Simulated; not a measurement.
**EuPd2 (Fd-3m): equation of state**

An exercise on one series of results from a longer session: the logs are not shown, and one member is left open.

Program: an electronic-structure code. Level of theory: DFT PBE+U (U_eff = 6 eV on Eu 4f), scalar-relativistic, plane waves, PAW. These are calculated values, not measurements.

## The system as given

The structure is cubic, space group Fd-3m (No. 227). Conventional cell: a = 7.884 Å, b = 7.884 Å, c = 7.884 Å, α = 90.00°, β = 90.00°, γ = 90.00°. Eu (site symmetry -43m) is surrounded by 12 Pd at 3.27 Å and 4 Eu at 3.41 Å. Pd (site symmetry -3m) is surrounded by 6 Pd at 2.79 Å.

Coordinates:

```cif
data_structure
_symmetry_space_group_name_H-M 'Fd-3m:1'
_symmetry_Int_Tables_number 227
_cell_length_a 7.8839
_cell_length_b 7.8839
_cell_length_c 7.8839
_cell_angle_alpha 90.000
_cell_angle_beta 90.000
_cell_angle_gamma 90.000
_cell_volume 490.03
loop_
_atom_site_label
_atom_site_type_symbol
_atom_site_symmetry_multiplicity
_atom_site_Wyckoff_symbol
_atom_site_fract_x
_atom_site_fract_y
_atom_site_fract_z
_atom_site_occupancy
Eu1 Eu 8 b 0.25000 0.75000 0.25000 1
Pd1 Pd 16 c 0.87500 0.87500 0.12500 1
```

An earlier run at PBE+U (U_eff = 6 eV on Eu 4f) left this cell at 20.418 Å³/atom and -0.11 GPa (10×10×10 mesh).

Volume factors to run: 0.980, 1.020, 0.960, 1.040.

Set-up of the first run:

Contents of input.yaml:

```yaml
crystal:
  lattice:
    - [0.0, 3.9154975048, 3.9154975048]
    - [3.9154975048, 0.0, 3.9154975048]
    - [3.9154975048, 3.9154975048, 0.0]
  atoms:
    - { symbol: Eu, position: [0.25, 0.25, 0.25], spin: 7.65 }
    - { symbol: Eu, position: [0.0, 0.0, 0.0], spin: 7.65 }
    - { symbol: Pd, position: [0.625, 0.625, 0.125] }
    - { symbol: Pd, position: [0.625, 0.125, 0.625] }
    - { symbol: Pd, position: [0.625, 0.625, 0.625] }
    - { symbol: Pd, position: [0.125, 0.625, 0.625] }
basis:
  ecutwfc: 420
  ecutrho_ratio: 4
kpoints:
  mp_grid: { grid: [10, 10, 10] }
hamiltonian:
  xc: pbe
  hubbard:
    sites:
      - { species: Eu, l: f, u_eff: 6.0, starting_ns: start.occupation_matrices }
    ns_hold: { iters: 6 }
scf:
  occupations: { method: gaussian, width: 0.05 }
  lower_state_search: "off"
output:
  forces: true
  stress: true
  eigenvalues: true
  populations: true
  hubbard: { sites: [{ species: Eu, l: f }] }
magnetization:
  spin_polarized: true
```

The open shells start from the occupation matrices of the run at the neighbouring geometry (file start.occupation_matrices).

On the command line:

```
dft run input.yaml --threads 4 --pin off --max-ram 10240MiB --backend cpu --events-out ev --progress --plain --runs-dir out
```

Among the steps run: At 0.980 of the relaxed volume; Volume × 1.020; Volume × 0.960; Volume × 1.040.

One of the session's tables, all rows but one given; the rest of the session is left out.

It belongs to the step «The fit». 

```
volume (Å³/atom)  energy (meV/atom)  pressure (GPa)
          19.601               8.93            3.77
          20.010               2.00            1.71
          20.418               0.00           -0.11
          20.826                  ?               ?
          21.235               8.64           -3.16
```

Q: Estimate the row for volume (Å³/atom) = 20.826 from the others.

Worked estimate for «energy (meV/atom)». A straight line through the neighbours (20.418, 0.00) and (21.235, 8.64) gives 0.00 + (8.64 − 0.00) × (20.826 − 20.418) / (21.235 − 20.418) = 4.31; a parabola fitted to 3 rows on both sides gives 2.21.

As computed: energy (meV/atom): 2.38; pressure (GPa): -1.73. In «energy (meV/atom)» the line misses by +1.93 and the parabola by -0.17.

Caveats from the session: Warnings in the runs' records: filled band counts differ across k points, stability check not made.

Cost: 5 of the runs behind this (inputs of 6 atoms) needed 27 to 74 s of wall time each (median 29 s), on 4 threads of Intel Xeon at 2.7 GHz. The hosts were shared with other jobs. The program was a development build.
